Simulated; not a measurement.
# NaMnSe2: the cost of one run

Program: an electronic-structure code through its Python package. Level of theory: DFT PBEsol+U, plane waves, PAW. These are calculated values, not measurements.

## (1) The system

It takes space group P3m1 (No. 156, trigonal). Conventional cell: a = 4.026 Å, b = 4.026 Å, c = 7.234 Å, α = 90.00°, β = 90.00°, γ = 120.00°. Na (site symmetry 3m) has 6 Se at 2.92 to 3.16 Å as nearest neighbours. Mn (site symmetry 3m) has 4 Se at 2.30 to 2.54 Å as nearest neighbours. Se (site symmetry 3m) is surrounded by 1 Mn at 2.30 Å and 3 Na at 2.92 Å. Se (site symmetry 3m) is surrounded by 3 Mn at 2.54 Å and 3 Na at 3.16 Å.

The script holds or builds the structure itself.

## (2) The script

Contents of namnse2.py:

```python
"""Hubbard U of NaMnSe2 from linear response."""

import dft as az

structure = (
    az.Lattice.of([4.025757, 0.0, 0.0], [-2.012879, 3.486408, 0.0], [0.0, 0.0, 7.234137])
    .atom("Na", [0.0, 0.0, 0.772881])
    .atom("Mn", [1 / 3, 2 / 3, 0.334383])
    .atom("Se", [1 / 3, 2 / 3, 0.017118])
    .atom("Se", [2 / 3, 1 / 3, 0.476518])
    .moments(Mn=2.8)
)

calc = (
    structure.calculation()
    .functional(az.Functional.PBESOL)
    .basis(450)
    .kpoints(6, 6, 3)
    .occupations("Fermi-Dirac", width=100 * az.meV)
    .spin("collinear")
    .hubbard("Mn", "d", u_eff="linear-response")
    .band_table()
)
# within one cell the perturbed atoms see their images, so U is that of this cell
found = []


def keep(event):
    if event["event"] == "lr_u_result":
        found.append(event["data"])


out = calc.session().plan().execute(on_event=keep)
report = out.report
for orbit in found[-1]["orbits"]:
    print(f"sites {orbit['sites']}: n0 = {orbit['n0']:.3f}, chi0 = {orbit['chi0_per_ev']:.4f}/eV, chi = {orbit['chi_per_ev']:.4f}/eV, U = {orbit['u_ev']:.2f} eV")
print("cycles:", found[-1]["n_cycles"], " band edges:", report.get("band_edges_ev"))
print("site moments (muB):", [round(m, 2) for m in report["site_moments_mub"]])
print("electrons up, down:", [round(n, 3) for n in report["spin_occupation_sums"]])
```

## (3) Running it

Command:

```bash
$ python namnse2.py
```

What time and memory should one allow on 1 thread of Arm Neoverse N1, shared host?

About 2.6 min, with a peak of 0.53 GiB.
